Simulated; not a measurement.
# 64-atom supercell of diamond Si with displaced atoms, biaxial strain -2.9 %

How much do forces and the gap depend on the functional when the atoms are displaced? Levels: PBE and HSE06.

Method: density functional theory, PAW datasets, plane waves.

### 1 Starting point

64 atoms (64 Si); a = 10.550 Å, b = 10.550 Å, c = 10.866 Å, α = 90.00°, β = 90.00°, γ = 90.00°. All atoms were shaken off their sites by about 0.08 Å along each axis.

The runs, in order: (2) PBE single point at the single k point (¼, ¼, ¼), on 1 × data-centre GPU with 2 threads; (3) HSE06 single point at the single k point (¼, ¼, ¼), on 1 × data-centre GPU with 2 threads.

### 2 PBE on the given atoms

Input file in.yaml:

```yaml
crystal:
  lattice:
    - [10.550477, 0.000000, 0.000000]
    - [0.000000, 10.550477, 0.000000]
    - [0.000000, 0.000000, 10.865579]
  atoms:
    - { symbol: Si, position: [0.000987, 0.004805, 0.991800] }
    - { symbol: Si, position: [0.986499, 0.990651, 0.499007] }
    - { symbol: Si, position: [0.986874, 0.501817, 0.006835] }
    - { symbol: Si, position: [0.012004, 0.500274, 0.505061] }
    - { symbol: Si, position: [0.485982, 0.996637, 0.005383] }
    - { symbol: Si, position: [0.499325, 0.007686, 0.509207] }
    - { symbol: Si, position: [0.490479, 0.503419, 0.009544] }
    - { symbol: Si, position: [0.496642, 0.505084, 0.496831] }
    - { symbol: Si, position: [0.122701, 0.118720, 0.122891] }
    - { symbol: Si, position: [0.120758, 0.124663, 0.623065] }
    - { symbol: Si, position: [0.132470, 0.620116, 0.130877] }
    - { symbol: Si, position: [0.141190, 0.619896, 0.632226] }
    - { symbol: Si, position: [0.627232, 0.125634, 0.125136] }
    - { symbol: Si, position: [0.619362, 0.130703, 0.630153] }
    - { symbol: Si, position: [0.618692, 0.632766, 0.126440] }
    - { symbol: Si, position: [0.626365, 0.628675, 0.624375] }
    - { symbol: Si, position: [0.231977, 0.250175, 0.003695] }
    - { symbol: Si, position: [0.234927, 0.237422, 0.500092] }
    - { symbol: Si, position: [0.235502, 0.737036, 0.025086] }
    - { symbol: Si, position: [0.238456, 0.756345, 0.502573] }
    - { symbol: Si, position: [0.749590, 0.250751, 0.989146] }
    - { symbol: Si, position: [0.733240, 0.250900, 0.507568] }
    - { symbol: Si, position: [0.748346, 0.748871, 0.004393] }
    - { symbol: Si, position: [0.757530, 0.754831, 0.504107] }
    - { symbol: Si, position: [0.383506, 0.369993, 0.120054] }
    - { symbol: Si, position: [0.361709, 0.388549, 0.629002] }
    - { symbol: Si, position: [0.368480, 0.877784, 0.131464] }
    - { symbol: Si, position: [0.384810, 0.883888, 0.626684] }
    - { symbol: Si, position: [0.879050, 0.385186, 0.130398] }
    - { symbol: Si, position: [0.884504, 0.368903, 0.617189] }
    - { symbol: Si, position: [0.881409, 0.887037, 0.133279] }
    - { symbol: Si, position: [0.882364, 0.882684, 0.630818] }
    - { symbol: Si, position: [0.256836, 0.998074, 0.260057] }
    - { symbol: Si, position: [0.239799, 0.999991, 0.748030] }
    - { symbol: Si, position: [0.252325, 0.501757, 0.252198] }
    - { symbol: Si, position: [0.242877, 0.501557, 0.761824] }
    - { symbol: Si, position: [0.749807, 0.993168, 0.250564] }
    - { symbol: Si, position: [0.751463, 0.990174, 0.747310] }
    - { symbol: Si, position: [0.744131, 0.494986, 0.257567] }
    - { symbol: Si, position: [0.754579, 0.492362, 0.753879] }
    - { symbol: Si, position: [0.380697, 0.116564, 0.372395] }
    - { symbol: Si, position: [0.384637, 0.116441, 0.875455] }
    - { symbol: Si, position: [0.381445, 0.618877, 0.371484] }
    - { symbol: Si, position: [0.372032, 0.618657, 0.875343] }
    - { symbol: Si, position: [0.871162, 0.130310, 0.384032] }
    - { symbol: Si, position: [0.877978, 0.123172, 0.872622] }
    - { symbol: Si, position: [0.864496, 0.609145, 0.390902] }
    - { symbol: Si, position: [0.865334, 0.622737, 0.866131] }
    - { symbol: Si, position: [0.002904, 0.263404, 0.234449] }
    - { symbol: Si, position: [0.991335, 0.252663, 0.740938] }
    - { symbol: Si, position: [0.989568, 0.756421, 0.241403] }
    - { symbol: Si, position: [0.992759, 0.742157, 0.753544] }
    - { symbol: Si, position: [0.491092, 0.249199, 0.261875] }
    - { symbol: Si, position: [0.493024, 0.242882, 0.760143] }
    - { symbol: Si, position: [0.499796, 0.736101, 0.240498] }
    - { symbol: Si, position: [0.504690, 0.739158, 0.763127] }
    - { symbol: Si, position: [0.128060, 0.377600, 0.374758] }
    - { symbol: Si, position: [0.128028, 0.375289, 0.880499] }
    - { symbol: Si, position: [0.132571, 0.882496, 0.378018] }
    - { symbol: Si, position: [0.127291, 0.874479, 0.882918] }
    - { symbol: Si, position: [0.615823, 0.381133, 0.368736] }
    - { symbol: Si, position: [0.640868, 0.374865, 0.869130] }
    - { symbol: Si, position: [0.630528, 0.876524, 0.389298] }
    - { symbol: Si, position: [0.623445, 0.885816, 0.868878] }
  symmetry: { detect: false }
kpoints:
  mp_grid: { grid: [1, 1, 1], shift: [0.25, 0.25, 0.25] }
hamiltonian:
  xc: pbe
scf:
  occupations: { method: fermi_dirac, width: 0.01 }
output:
  forces: true
  eigenvalues: true
  populations: true
  eigenstates: { kpoints: [[0.25, 0.25, 0.25]], e_range: [-6.0, 6.0], localisation: true }
  write_density: true
  write_potential: true
  elf: true
  volumetric_format: npy
```

On the command line:

```
$ dft run in.yaml --threads 2 --pin off --max-ram 30400MiB --runs-dir r --events-out ev --progress --plain --backend cuda --devices 0, --max-vram 18GiB
```

The log of the run:

```text
Pseudopotentials: kind: paw
Functional definition: PBE
  parameter kappa = 0.804
  parameter beta = 0.06672455060314922
  exchange = pbe_x(kappa = kappa, mu = beta*pi^2/3)
  correlation = pbe_c(beta = beta)
Crystal: 64 atoms, lattice volume = 1209.475 Å³
Basis set: ecut = 420 eV, 23657 PW (Γ), exchange–correlation on 144×144×150 points (8 copies of the dense FFT grid, shifted against one another)
Bands: 192, of which v1, the nominal top of the filled ones, is band 128 counted from 1 (127 counted from 0)
Symmetry: 1 space group operations
k-points: 1
Non-local potential: Si, projectors of the file, l = 0: 2, l = 1: 2, l = 2: 2
PAW form: soft (Blöchl's): semilocal exchange-correlation on the pseudo side does not see the compensation charge
PAW one-centre angular grid: Si, 110 points (default); XC on 64 Gauss nodes
Initial density: superposition of atomic densities (neutral atoms: chi_scale 0, normalization atom), corrected by the library's trained network
Initial wavefunctions: pseudopotential atomic-orbital guess
Functional: x = pbe(κ = 0.804, μ = 0.2195149727645171), c = pbe(β = 0.06672455060314922)
SCF iter   1: F=—  HF=-40679.399036 eV  |F-HF|=—  |Δ(HF+E_count)|=         —  Δρ=3.13e-3  dr2=1.29e-1  ethr=1.77e-3  ⟨swp⟩=6.0  Hψ=884  notcnv=0  defer=40
preconditioner: auto → Resta (q_TF=auto, 2.106 Å⁻¹)  ε∞=5.5  [insulator: Δε(μ)=0.452 eV  Ē_g=8.011 eV  σ=0.010 eV  W_gap=1.00  n_scr=186 (ndim 8)  ℏωp=17.1 eV  f_vac=0.000  D(μ)=0.00/eV (n_scr^D=0)  ε∞_Penn≈5.5]
SCF iter   2: F=—  HF=-40679.391200 eV  |F-HF|=—  |Δ(HF+E_count)|=   7.84e-3  Δρ=1.84e-3  dr2=4.28e-2  ethr=5.03e-5  ⟨swp⟩=2.0  Hψ=224  notcnv=0  defer=58
SCF iter   3: F=—  HF=-40679.386901 eV  |F-HF|=—  |Δ(HF+E_count)|=   4.30e-3  Δρ=2.14e-4  dr2=7.76e-4  ethr=1.67e-5  ⟨swp⟩=3.0  Hψ=266  notcnv=0  defer=59
SCF iter   4: F=—  HF=-40679.386074 eV  |F-HF|=—  |Δ(HF+E_count)|=   8.27e-4  Δρ=7.98e-5  dr2=1.07e-4  ethr=3.03e-7  ⟨swp⟩=2.0  Hψ=201  notcnv=0  defer=59
SCF iter   5: F=—  HF=-40679.388341 eV  |F-HF|=—  |Δ(HF+E_count)|=   2.27e-3  Δρ=2.00e-5  dr2=1.69e-5  ethr=4.17e-8  ⟨swp⟩=3.0  Hψ=261  notcnv=0  defer=59
SCF iter   6: F=—  HF=-40679.387496 eV  |F-HF|=—  |Δ(HF+E_count)|=   8.45e-4  Δρ=6.35e-6  dr2=7.17e-7  ethr=6.59e-9  ⟨swp⟩=2.0  Hψ=208  notcnv=0  defer=59
SCF iter   7: F=-40679.387496 eV  HF=-40679.387496 eV  |F-HF|=3.02e-8  |Δ(HF+E_count)|=   4.99e-7  Δρ=1.53e-6  dr2=8.00e-8  ethr=3.91e-11  ⟨swp⟩=22.0  Hψ=1743  notcnv=0
SCF 1 converged in 7 iterations: F = -40679.387496 eV  dr2 = 8.00e-8
NSCF: frozen V_eff on 1 k-points
SCF converged after 7 iterations
Free energy (F): -40679.387496 eV
Harris-Foulkes:  -40679.387496 eV  (|F-HF|=3.02e-8)
Internal energy: -40679.387496 eV  (E = F + TS)
E sigma→0 (E₀):  -40679.387496 eV
Fermi energy:    7.068698 eV
--- Per-component energies (eV) ---
  E_band       = 409.524324
  E_kinetic    = 2657.448502
  E_local      = -1685.623962  (includes V_loc(G=0)·N_el)
  E_nonlocal   = 1699.693193
  E_hartree    = 468.151343
  E_xc         = -3563.908544
  E_vxc        = -3032.670775  (∫ρ·V_xc dr)
  E_paw        = -32827.294140  (= ΣΔE_a)
  E_vpaw       = -165.623746  (= ΣTr[D̂ρ^β])
  E_aug_tail   = 0.000391  (compensation charges beyond the density's cutoff)
  E_ewald      = -7427.854279
  E_smearing   = -0.000000  (= −TS)
  E_closure    = 0.000000  (closes the sum)
  Σ components = -40679.387496   (vs F -40679.387496, Δ=0.00e0)
--- Forces (eV/Å), atoms counted from 1 ---
  atom   1  Si    -0.12648249    -0.79769667     1.01098163
  atom   2  Si     2.25213864     1.95236914    -1.07728703
  atom   3  Si     2.13273364     1.28966927    -1.93982260
  atom   4  Si    -0.17166973     0.03313923    -0.06185118
  atom   5  Si     2.25303431    -0.02441112     0.15064395
  atom   6  Si     1.06786345    -0.42406998    -1.25595085
  atom   7  Si     2.41197243    -0.19724784    -1.95113810
  atom   8  Si     0.51948343    -0.62998750     1.52844343
  atom   9  Si     0.01568179    -0.04237226     1.31524489
  atom  10  Si    -1.79315850    -1.24027625     0.71161512
  atom  11  Si    -4.73131758    -2.14327326     2.30186929
  atom  12  Si    -2.42493592     1.54968790    -0.42479316
  atom  13  Si    -0.71008227     0.04111317     0.21528926
  atom  14  Si     0.34823368    -0.85132000     1.28552631
  atom  15  Si     2.45111639    -2.58351125    -1.30448462
  atom  16  Si     0.30438046    -0.72254216     0.47359932
  atom  17  Si     3.36785203    -0.87234109    -0.20964986
  atom  18  Si     2.48753942     1.58478188    -1.06628362
  atom  19  Si     3.63921732     3.68028489    -4.65065135
  atom  20  Si     2.93643623    -0.69292451     0.15035172
  atom  21  Si     1.05808013    -0.58065640     2.20977657
  atom  22  Si     1.25821261     1.05661105    -1.46404496
  atom  23  Si     0.41719157     1.42410893    -0.78781436
  atom  24  Si    -0.07288869    -0.34056545     0.96448310
  atom  25  Si    -2.43971341    -0.83864313     1.23240115
  atom  26  Si     0.89922105    -2.20376279    -0.57913022
  atom  27  Si     0.27576239    -1.92395513    -0.10199558
  atom  28  Si    -1.68080482    -2.10983264     1.23564072
  atom  29  Si    -2.82041450    -0.98009293    -0.64144562
  atom  30  Si    -2.05890154     1.44047766    -0.57666915
  atom  31  Si    -0.85249989    -0.19505534    -2.84591807
  atom  32  Si    -0.49443933    -2.55976620     0.43026964
  atom  33  Si    -1.13365448     0.76470346    -1.47770044
  atom  34  Si     1.54008786    -0.17765127     0.37207782
  atom  35  Si     1.07641171    -1.39121916    -0.14149825
  atom  36  Si     0.93531534    -0.63994990     0.03576705
  atom  37  Si    -0.63587050     1.59665245     1.16070710
  atom  38  Si    -0.32950150     2.50005605    -0.17644288
  atom  39  Si     0.27679081     1.29036633    -1.56883896
  atom  40  Si     0.33229018     0.60586129    -3.38033912
  atom  41  Si    -1.04409991     0.99130434     2.04733843
  atom  42  Si    -3.68227001     0.51220828     0.65014333
  atom  43  Si    -1.80948548     1.89050396     0.35362506
  atom  44  Si    -0.58128797     1.09397271     1.83749171
  atom  45  Si    -0.27606066     0.49936220    -1.47199366
  atom  46  Si    -0.83927537     0.49484710    -0.85762054
  atom  47  Si     1.29153602     1.58838850    -1.24282159
  atom  48  Si     0.28841728     0.37456587     2.42410852
  atom  49  Si     0.55173867    -2.06259296     2.68629934
  atom  50  Si     2.00100662    -1.02274558     1.94669362
  atom  51  Si     1.92786294    -2.26948652     2.68504858
  atom  52  Si     1.91700292     0.92553178    -0.55540652
  atom  53  Si     1.35745527     0.02583289    -2.14601370
  atom  54  Si     0.81932270     2.65907820    -1.35628353
  atom  55  Si    -1.40045117     3.59687914     2.93105439
  atom  56  Si    -0.28770768     1.44344007    -1.34227294
  atom  57  Si    -0.25423100    -0.68515587    -0.46618456
  atom  58  Si    -2.96614685     0.17929789    -0.34763260
  atom  59  Si    -2.70456118    -0.95850788    -0.35201112
  atom  60  Si    -0.22047030    -1.51947720    -0.31214610
  atom  61  Si    -0.13054587    -1.31103274     1.87765982
  atom  62  Si    -3.83108751    -0.11639357     1.16253952
  atom  63  Si    -1.22976755    -0.24969138    -1.57598853
  atom  64  Si    -0.67760009    -1.72688234     2.32343101
  max |Σ_I F_I| component: 5.51e-6 eV/Å
--- Band table (eV) ---
  k-point 0: bands = ["-5.3934", "-4.9365", "-4.8305", "-4.7593", "-4.3962", "-4.3126", "-4.2135", "-3.9294", "-3.8677", "-3.6948", "-3.6759", "-3.4641", "-3.3194", "-3.2744", "-3.2169", "-3.1778", "-3.1165", "-3.0242", "-2.9264", "-2.8326", "-2.6442", "-2.5488", "-2.4537", "-2.2490", "-2.1675", "-2.0697", "-1.9923", "-1.9346", "-1.8972", "-1.7733", "-1.6881", "-1.6493", "-0.6341", "-0.5416", "-0.4873", "-0.3681", "-0.3261", "-0.2996", "-0.2684", "-0.1862", "-0.1158", "-0.0414", "0.0177", "0.0356", "0.1329", "0.2821", "0.3374", "0.5838", "0.7155", "0.7385", "0.7853", "0.8729", "0.9467", "1.0487", "1.7189", "1.8482", "1.8808", "2.0207", "2.1147", "2.1905", "2.3083", "2.4027", "2.4429", "2.4809", "2.5328", "2.5724", "2.6344", "2.6596", "2.7988", "3.0417", "3.1030", "3.1401", "3.2044", "3.2571", "3.2934", "3.3023", "3.3407", "3.3818", "3.4368", "3.4823", "3.5642", "3.6065", "3.6416", "3.6683", "3.7097", "3.7580", "3.8119", "3.8501", "3.9014", "3.9249", "3.9808", "4.1005", "4.1750", "4.2806", "4.3348", "4.3676", "4.4054", "4.4899", "4.5328", "4.5940", "4.6574", "4.7185", "4.7270", "4.7656", "4.8205", "4.8861", "4.9100", "4.9490", "4.9998", "5.0480", "5.1004", "5.1864", "5.2171", "5.2396", "5.3279", "5.3939", "5.5014", "5.5616", "5.6040", "5.7034", "5.8397", "5.8829", "5.9513", "5.9974", "6.1225", "6.2994", "6.4081", "6.8559", "7.2815", "7.4057", "7.6619", "7.8728", "7.9439", "8.2071", "8.2382", "8.4187", "8.4996", "8.5437", "8.6217", "8.6658", "8.7440", "8.7837", "8.8027", "8.8414", "8.9115", "8.9593", "9.0502", "9.1102", "9.1316", "9.1776", "9.2279", "9.2803", "9.3327", "9.3813", "9.4146", "9.4884", "9.5090", "9.5598", "9.6068", "9.6546", "9.7013", "9.7613", "9.7738", "9.7996", "9.8438", "9.9236", "9.9629", "10.0004", "10.1082", "10.1504", "10.2065", "10.2880", "10.3331", "10.3604", "10.3997", "10.4856", "10.5015", "10.5540", "10.5673", "10.6014", "10.6174", "10.6622", "10.7034", "10.7289", "10.7752", "10.7919", "10.8339", "10.8754", "10.9273", "10.9758", "11.0084", "11.0758"]
--- Löwdin populations: 64 sites ---
  site symbol       q [e]
     0     Si      3.9451
     1     Si      3.9532
     2     Si      3.9520
     3     Si      3.9535
     4     Si      3.9474
     5     Si      3.9436
     6     Si      3.9480
     7     Si      3.9493
     8     Si      3.9471
     9     Si      3.9687
    10     Si      3.9666
    11     Si      3.9372
    12     Si      3.9590
    13     Si      3.9534
    14     Si      3.9465
    15     Si      3.9570
    16     Si      3.9701
    17     Si      3.9587
    18     Si      3.9525
    19     Si      3.9686
    20     Si      3.9548
    21     Si      3.9617
    22     Si      3.9810
    23     Si      3.9603
    24     Si      3.9677
    25     Si      3.9687
    26     Si      3.9582
    27     Si      3.9795
    28     Si      3.9580
    29     Si      3.9660
    30     Si      3.9559
    31     Si      3.9533
    32     Si      3.9385
    33     Si      3.9602
    34     Si      3.9726
    35     Si      3.9379
    36     Si      3.9589
    37     Si      3.9431
    38     Si      3.9465
    39     Si      3.9674
    40     Si      3.9518
    41     Si      3.9736
    42     Si      3.9615
    43     Si      3.9549
    44     Si      3.9791
    45     Si      3.9575
    46     Si      3.9487
    47     Si      3.9559
    48     Si      3.9550
    49     Si      3.9576
    50     Si      3.9763
    51     Si      3.9644
    52     Si      3.9595
    53     Si      3.9674
    54     Si      3.9689
    55     Si      3.9605
    56     Si      3.9627
    57     Si      3.9604
    58     Si      3.9611
    59     Si      3.9579
    60     Si      3.9559
    61     Si      3.9795
    62     Si      3.9764
    63     Si      3.9616
  spilling = 0.010251 (of n_electrons = 256.000000)
```

It took 17 s on 1 × data-centre GPU with 2 threads, shared host; peak host memory 1.4 GiB.

Spacing of the frontier levels at the single k point (¼, ¼, ¼): 0.43 eV (6.856 to 7.282 eV).

Frontier states and how far they spread:

```
level (eV)  spin  filling  atoms sharing it  main element  its share  largest atom
     -0.56  both     2.00              54.8            Si       1.00             –
     -0.45  both     2.00              46.8            Si       1.00             –
      0.00  both     2.00              58.0            Si       1.00             –
      0.43  both     0.00              59.3            Si       1.00             –
      0.55  both     0.00              60.9            Si       1.00             –
      0.81  both     0.00              61.5            Si       1.00             –
      1.02  both     0.00              61.4            Si       1.00             –
```

Root-mean-square force by element: Si 2.76 eV/Å; the largest is 6.96 eV/Å.

Density in a lattice plane of the grid's cell (edges 10.55 and 10.87 Å, at 0.117 of the third edge), which holds Si.

Values in e/Å³, 12 rows by 12 columns:
```
0.24 0.06 0.05 0.16 0.37 0.36 0.21 0.05 0.04 0.18 0.38 0.42
0.17 0.04 0.05 0.19 0.40 0.36 0.23 0.05 0.04 0.18 0.38 0.33
0.15 0.15 0.21 0.21 0.18 0.19 0.19 0.19 0.19 0.19 0.19 0.19
0.19 0.34 0.43 0.19 0.05 0.05 0.20 0.32 0.40 0.18 0.05 0.05
0.21 0.35 0.40 0.18 0.04 0.06 0.26 0.45 0.37 0.15 0.04 0.06
0.20 0.18 0.21 0.19 0.17 0.21 0.25 0.21 0.16 0.16 0.18 0.22
0.17 0.04 0.05 0.19 0.39 0.38 0.22 0.05 0.05 0.19 0.30 0.40
0.12 0.03 0.05 0.20 0.42 0.35 0.20 0.04 0.05 0.20 0.42 0.34
0.12 0.14 0.18 0.20 0.20 0.19 0.16 0.16 0.19 0.20 0.17 0.13
0.17 0.35 0.38 0.18 0.04 0.04 0.16 0.34 0.39 0.20 0.04 0.04
0.21 0.38 0.37 0.16 0.04 0.06 0.21 0.39 0.34 0.16 0.04 0.05
0.24 0.23 0.19 0.15 0.15 0.22 0.21 0.17 0.17 0.15 0.15 0.20
```
Columns run along the first of these edges and rows up along the second, over one cell in 12 and 12 even steps from the bottom left corner. Atoms in the plane (fractional): Si at (0.12, 0.12), Si at (0.12, 0.62), Si at (0.63, 0.13), Si at (0.62, 0.63), Si at (0.38, 0.37), Si at (0.38, 0.88), Si at (0.87, 0.38), Si at (0.88, 0.87).

ELF in the same plane.

Ten even steps from '0' (0.02) to '9' (0.85):
```
842112588799621112588699
720001585337610001684258
510002685337620001584337
510124798789631013688788
444577666565566566666565
587799731112687699731112
673358510002673358510002
684347510003795247410002
698798621124899777421123
555676565577676444465677
621123688799731013687699
510002685248620002673358
400002684337610002686347
310013698688621013799877
344567666555455566666543
588799731112588799731002
684358510001574358620001
684347510002785337510002
798788520124798788520013
676565444577665565444467
```
Columns run along the first of these edges and rows up along the second, over one cell in 24 and 20 even steps from the bottom left corner. Atoms in the plane (fractional): Si at (0.12, 0.12), Si at (0.12, 0.62), Si at (0.63, 0.13), Si at (0.62, 0.63), Si at (0.38, 0.37), Si at (0.38, 0.88), Si at (0.87, 0.38), Si at (0.88, 0.87).

Both are smooth fields of the valence electrons: close to the nuclei they are not physical.

Outside the cores ELF peaks at 0.96 on the Si–Si line, 1.1 Å from Si.

(Part 1 of 2 ends here.)
